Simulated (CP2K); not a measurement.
# InCNClF (SMILES N#[C][In]([F])[Cl]): PBE0/TZV2P-MOLOPT-PBE0-GTH (core potential)

Aim: the energy change on altering one bond length of InCNClF at PBE0/TZV2P-MOLOPT-PBE0-GTH (core potential), from 2 runs. 

The calculation is run with CP2K 2026.2.

5 further runs of the same task are left out: 1 that didn't finish, 4 set aside as unsound or not needed. Runs told in other sessions of the task aren't counted.

### Step 1. The structure to begin with

The species is InCNClF (5 atoms), meant as a singlet with charge 0. SMILES: `N#[C][In]([F])[Cl]`. Geometry: relaxed at PBE0-D4/def2-TZVP.

Bond lengths: N1–C2 1.152 Å, C2–In3 2.082 Å, In3–F4 1.924 Å, In3–Cl5 2.280 Å. Angles: N1–C2–In3 178.9°, C2–In3–F4 118.2°, C2–In3–Cl5 125.8°, F4–In3–Cl5 115.9°.

### Step 2. The energy at PBE0/TZV2P-MOLOPT-PBE0-GTH (core potential)

qs.inp

```
&GLOBAL
   PROJECT_NAME qs
   RUN_TYPE ENERGY
   PRINT_LEVEL MEDIUM
&END GLOBAL

&FORCE_EVAL
   METHOD Quickstep
   &DFT
      BASIS_SET_FILE_NAME BASIS_MOLOPT_UZH
      BASIS_SET_FILE_NAME BASIS_ADMM_UZH
      POTENTIAL_FILE_NAME POTENTIAL_UZH
      CHARGE 0
      MULTIPLICITY 1
      &QS
         METHOD GPW
         EPS_DEFAULT 1.0E-10
      &END QS
      &MGRID
         CUTOFF 400
         REL_CUTOFF 50
         NGRIDS 4
      &END MGRID
      &POISSON
         PERIODIC NONE
         POISSON_SOLVER MULTIPOLE
      &END POISSON
      &SCF
         SCF_GUESS ATOMIC
         EPS_SCF 1.0E-06
         MAX_SCF 100
         ADDED_MOS 5
         &DIAGONALIZATION
            ALGORITHM STANDARD
         &END DIAGONALIZATION
         &MIXING
            METHOD DIRECT_P_MIXING
            ALPHA 0.4
         &END MIXING
      &END SCF
      # exchange and correlation
      &XC
         &XC_FUNCTIONAL
            &PBE
               SCALE_X 0.75
               SCALE_C 1.0
            &END PBE
         &END XC_FUNCTIONAL
         # exact exchange
         &HF
            FRACTION 0.25
            &SCREENING
               EPS_SCHWARZ 1.0E-09
               SCREEN_ON_INITIAL_P F
            &END SCREENING
            &INTERACTION_POTENTIAL
               POTENTIAL_TYPE COULOMB
            &END INTERACTION_POTENTIAL
            &MEMORY
               MAX_MEMORY 1050
            &END MEMORY
         &END HF
      &END XC
      &AUXILIARY_DENSITY_MATRIX_METHOD
         ADMM_TYPE ADMMS
         EXCH_CORRECTION_FUNC PBEX
      &END AUXILIARY_DENSITY_MATRIX_METHOD
      # extra output
      &PRINT
         &MOMENTS
            PERIODIC F
            REFERENCE COM
            MAX_MOMENT 1
         &END MOMENTS
         &MO ON
            ENERGIES T
            OCCUPATION_NUMBERS T
            NDIGITS 6
            &EACH
               QS_SCF 0
            &END EACH
            ADD_LAST NUMERIC
         &END MO
         &HIRSHFELD OFF
         &END HIRSHFELD
      &END PRINT
   &END DFT
   # structure
   &SUBSYS
      # box in angstrom
      &CELL
         ABC [angstrom] 9.9 10.7 10.9
         PERIODIC NONE
      &END CELL
      &COORD
         N      3.523850     7.216150     7.378950
         C      4.134550     6.549150     6.665050
         In     5.246850     5.375150     5.353750
         F      5.350850     3.483850     5.690450
         Cl     6.376150     6.125750     3.521050
      &END COORD
      &KIND N
         BASIS_SET ORB TZV2P-MOLOPT-PBE0-GTH-q5
         BASIS_SET AUX_FIT admm-tzp-q5
         POTENTIAL GTH-PBE0-q5
      &END KIND
      &KIND C
         BASIS_SET ORB TZV2P-MOLOPT-PBE0-GTH-q4
         BASIS_SET AUX_FIT admm-tzp-q4
         POTENTIAL GTH-PBE0-q4
      &END KIND
      &KIND In
         BASIS_SET ORB TZV2P-MOLOPT-PBE0-GTH-q13
         BASIS_SET AUX_FIT admm-tzp-q13
         POTENTIAL GTH-PBE0-q13
      &END KIND
      &KIND F
         BASIS_SET ORB TZV2P-MOLOPT-PBE0-GTH-q7
         BASIS_SET AUX_FIT admm-tzp-q7
         POTENTIAL GTH-PBE0-q7
      &END KIND
      &KIND Cl
         BASIS_SET ORB TZV2P-MOLOPT-PBE0-GTH-q7
         BASIS_SET AUX_FIT admm-tzp-q7
         POTENTIAL GTH-PBE0-q7
      &END KIND
   &END SUBSYS
&END FORCE_EVAL
```

Command:

```bash
$ OMP_NUM_THREADS=1 cp2k.psmp -i qs.inp > qs.out 2>&1
```

Standard output (excerpt; [...] marks lines left out):

```text
CP2K| version string:                                       CP2K version 2026.2
[...]
 GLOBAL| Method name                                                        CP2K
[...]
 GLOBAL| Run type                                                         ENERGY
[...]
 DFT| Spin restricted Kohn-Sham (RKS) calculation                            RKS
 DFT| Multiplicity                                                             1
[...]
 DFT| Charge                                                                   0
[...]
 FUNCTIONAL| PBE:
 QS| Method:                                                                 GPW
[...]
 QS| Density cutoff [a.u.]:                                                200.0
[...]
 QS| Relative density cutoff [a.u.]:                                        25.0
[...]
                             - Atoms:                                          5
[...]
                             - Spherical basis functions:                    157
[...]
 Number of electrons:                                                         36
[...]
     1 P_Mix/Diag. 0.40E+00    6.0     1.46279866      -109.1784884391 -1.09E+02
[...]
    16 DIIS/Diag.  0.27E-05    2.8     0.00000084      -111.6314337477 -1.89E-12
  *** SCF run converged in    16 steps ***
[...]
  Overlap energy of the core charge distribution:               0.00000824874912
  Self energy of the core charge distribution:               -226.77499106750003
  Core Hamiltonian energy:                                     64.72155039198014
  Hartree energy:                                              69.27148689921401
  Exchange-correlation energy:                                -14.75075109488451
  Hartree-Fock Exchange energy:                                -4.09873712523258
  Total energy:                                              -111.63143374767387
[...]
                     Mulliken Population Analysis
 #  Atom  Element  Kind  Atomic population                           Net charge
       1     N        1          5.144678                             -0.144678
       2     C        2          4.135930                             -0.135930
       3     In       3         11.859292                              1.140708
       4     F        4          7.511859                             -0.511859
       5     Cl       5          7.348241                             -0.348241
 # Total charge                             36.000000                  0.000000
[...]
  Dipole moment [Debye]
    X=  0.8620871E+00 Y=  0.6074550E-01 Z= -0.1254533E+01  Total=      1.5233962
 ENERGY| Total FORCE_EVAL ( QS ) energy [hartree]           -111.631433747673867
[...]
```

It took 51 s on 1 thread of Arm Neoverse V2, shared host; peak memory 1.1 GiB.

### Step 3. The distorted shape

molecule.inp

```
&GLOBAL
  PROJECT molecule
  RUN_TYPE ENERGY
  PRINT_LEVEL MEDIUM
&END GLOBAL

&FORCE_EVAL
  METHOD QS
  &DFT
    BASIS_SET_FILE_NAME BASIS_MOLOPT_UZH
    BASIS_SET_FILE_NAME BASIS_ADMM_UZH
    POTENTIAL_FILE_NAME POTENTIAL_UZH
    &QS
      METHOD GPW
      EPS_DEFAULT 1.0E-10
    &END QS
    &MGRID
      CUTOFF 400
      REL_CUTOFF 50
      NGRIDS 4
    &END MGRID
    &POISSON
      PERIODIC NONE
      POISSON_SOLVER MULTIPOLE
    &END POISSON
    &SCF
      SCF_GUESS ATOMIC
      EPS_SCF 1.0E-06
      MAX_SCF 30
      &OT
        MINIMIZER DIIS
        PRECONDITIONER FULL_SINGLE_INVERSE
      &END OT
      &OUTER_SCF
        EPS_SCF 1.0E-06
        MAX_SCF 5
      &END OUTER_SCF
    &END SCF
    &XC
      &XC_FUNCTIONAL
        &PBE
          SCALE_X 0.75
          SCALE_C 1.0
        &END PBE
      &END XC_FUNCTIONAL
      &HF
        FRACTION 0.25
        &SCREENING
          EPS_SCHWARZ 1.0E-09
        &END SCREENING
        &MEMORY
          MAX_MEMORY 1050
        &END MEMORY
      &END HF
    &END XC
    &AUXILIARY_DENSITY_MATRIX_METHOD
      ADMM_TYPE ADMMS
      EXCH_CORRECTION_FUNC PBEX
    &END AUXILIARY_DENSITY_MATRIX_METHOD
    &PRINT
      &MOMENTS
        PERIODIC F
        REFERENCE COM
        MAX_MOMENT 1
      &END MOMENTS
      &MO_CUBES
        NLUMO 1
        NHOMO -1
        WRITE_CUBE F
      &END MO_CUBES
      &HIRSHFELD OFF
      &END HIRSHFELD
    &END PRINT
  &END DFT
  &SUBSYS
    &CELL
      ABC 10 10.9 11.1
      PERIODIC NONE
    &END CELL
    &COORD
      UNIT bohr
      N     -2.9778285     3.1208600     3.5204785
      C     -1.4775769     1.4823012     1.7667050
      In     0.6243655    -0.7362373    -0.7112929
      F      0.8208970    -4.3102763    -0.0750221
      Cl     2.7584332     0.6821911    -4.1745940
    &END COORD
    &TOPOLOGY
      &CENTER_COORDINATES
      &END CENTER_COORDINATES
    &END TOPOLOGY
    &KIND N
      BASIS_SET ORB TZV2P-MOLOPT-PBE0-GTH-q5
      BASIS_SET AUX_FIT admm-tzp-q5
      POTENTIAL GTH-PBE0-q5
    &END KIND
    &KIND C
      BASIS_SET ORB TZV2P-MOLOPT-PBE0-GTH-q4
      BASIS_SET AUX_FIT admm-tzp-q4
      POTENTIAL GTH-PBE0-q4
    &END KIND
    &KIND In
      BASIS_SET ORB TZV2P-MOLOPT-PBE0-GTH-q13
      BASIS_SET AUX_FIT admm-tzp-q13
      POTENTIAL GTH-PBE0-q13
    &END KIND
    &KIND F
      BASIS_SET ORB TZV2P-MOLOPT-PBE0-GTH-q7
      BASIS_SET AUX_FIT admm-tzp-q7
      POTENTIAL GTH-PBE0-q7
    &END KIND
    &KIND Cl
      BASIS_SET ORB TZV2P-MOLOPT-PBE0-GTH-q7
      BASIS_SET AUX_FIT admm-tzp-q7
      POTENTIAL GTH-PBE0-q7
    &END KIND
  &END SUBSYS
&END FORCE_EVAL
```

Command:

```bash
$ OMP_NUM_THREADS=1 cp2k.psmp -i molecule.inp > molecule.out 2>&1
```

Standard output (excerpt; [...] marks lines left out):

```text
CP2K| version string:                                       CP2K version 2026.2
[...]
 GLOBAL| Method name                                                        CP2K
[...]
 GLOBAL| Run type                                                         ENERGY
[...]
 DFT| Spin restricted Kohn-Sham (RKS) calculation                            RKS
 DFT| Multiplicity                                                             1
[...]
 DFT| Charge                                                                   0
[...]
 FUNCTIONAL| PBE:
 QS| Method:                                                                 GPW
[...]
 QS| Density cutoff [a.u.]:                                                200.0
[...]
 QS| Relative density cutoff [a.u.]:                                        25.0
[...]
                             - Atoms:                                          5
[...]
                             - Spherical basis functions:                    157
[...]
 Number of electrons:                                                         36
[...]
     1 OT DIIS     0.80E-01    6.1     0.11385337      -108.8512706146 -1.09E+02
[...]
     6 OT DIIS     0.80E-01    2.9     0.00000067      -111.4969133081 -7.92E-10
  *** SCF run converged in     6 steps ***
[...]
  Overlap energy of the core charge distribution:               0.00000001593845
  Self energy of the core charge distribution:               -226.77499106750003
  Core Hamiltonian energy:                                     63.85644564687651
  Hartree energy:                                              69.99498671188333
  Exchange-correlation energy:                                -14.55587646158531
  Hartree-Fock Exchange energy:                                -4.01747815367371
  Total energy:                                              -111.49691330806075
[...]
  Dipole moment [Debye]
    X=  0.8498253E+00 Y=  0.9586178E-01 Z= -0.1241007E+01  Total=      1.5071462
[...]
 HOMO - LUMO gap [eV] :    5.503986
 ENERGY| Total FORCE_EVAL ( QS ) energy [hartree]           -111.496913308060755
[...]
```

Wall time 1.8 min (1 thread of Arm Neoverse V2, shared host); peak memory 1.1 GiB.

### Step 4. Outcome

At PBE0/TZV2P-MOLOPT-PBE0-GTH (core potential):

```
                                                         quantity          value
                                        first shape: total energy  -111.63143 Eh
                                       first shape: dipole moment         1.52 D
                                         first shape: HOMO energy       -9.88 eV
                                         first shape: LUMO energy       -2.70 eV
                                       first shape: HOMO–LUMO gap        7.18 eV
                                    distorted shape: total energy  -111.49691 Eh
                                   distorted shape: dipole moment         1.51 D
                                     distorted shape: HOMO energy       -9.02 eV
                                     distorted shape: LUMO energy       -3.52 eV
                                   distorted shape: HOMO–LUMO gap        5.50 eV
energy change with the N1–C2 bond stretched from 1.152 to 1.498 Å       3.660 eV
```

What this shows: With the N1–C2 bond stretched from 1.152 to 1.498 Å the energy rises by 3.66 eV (353 kJ/mol).
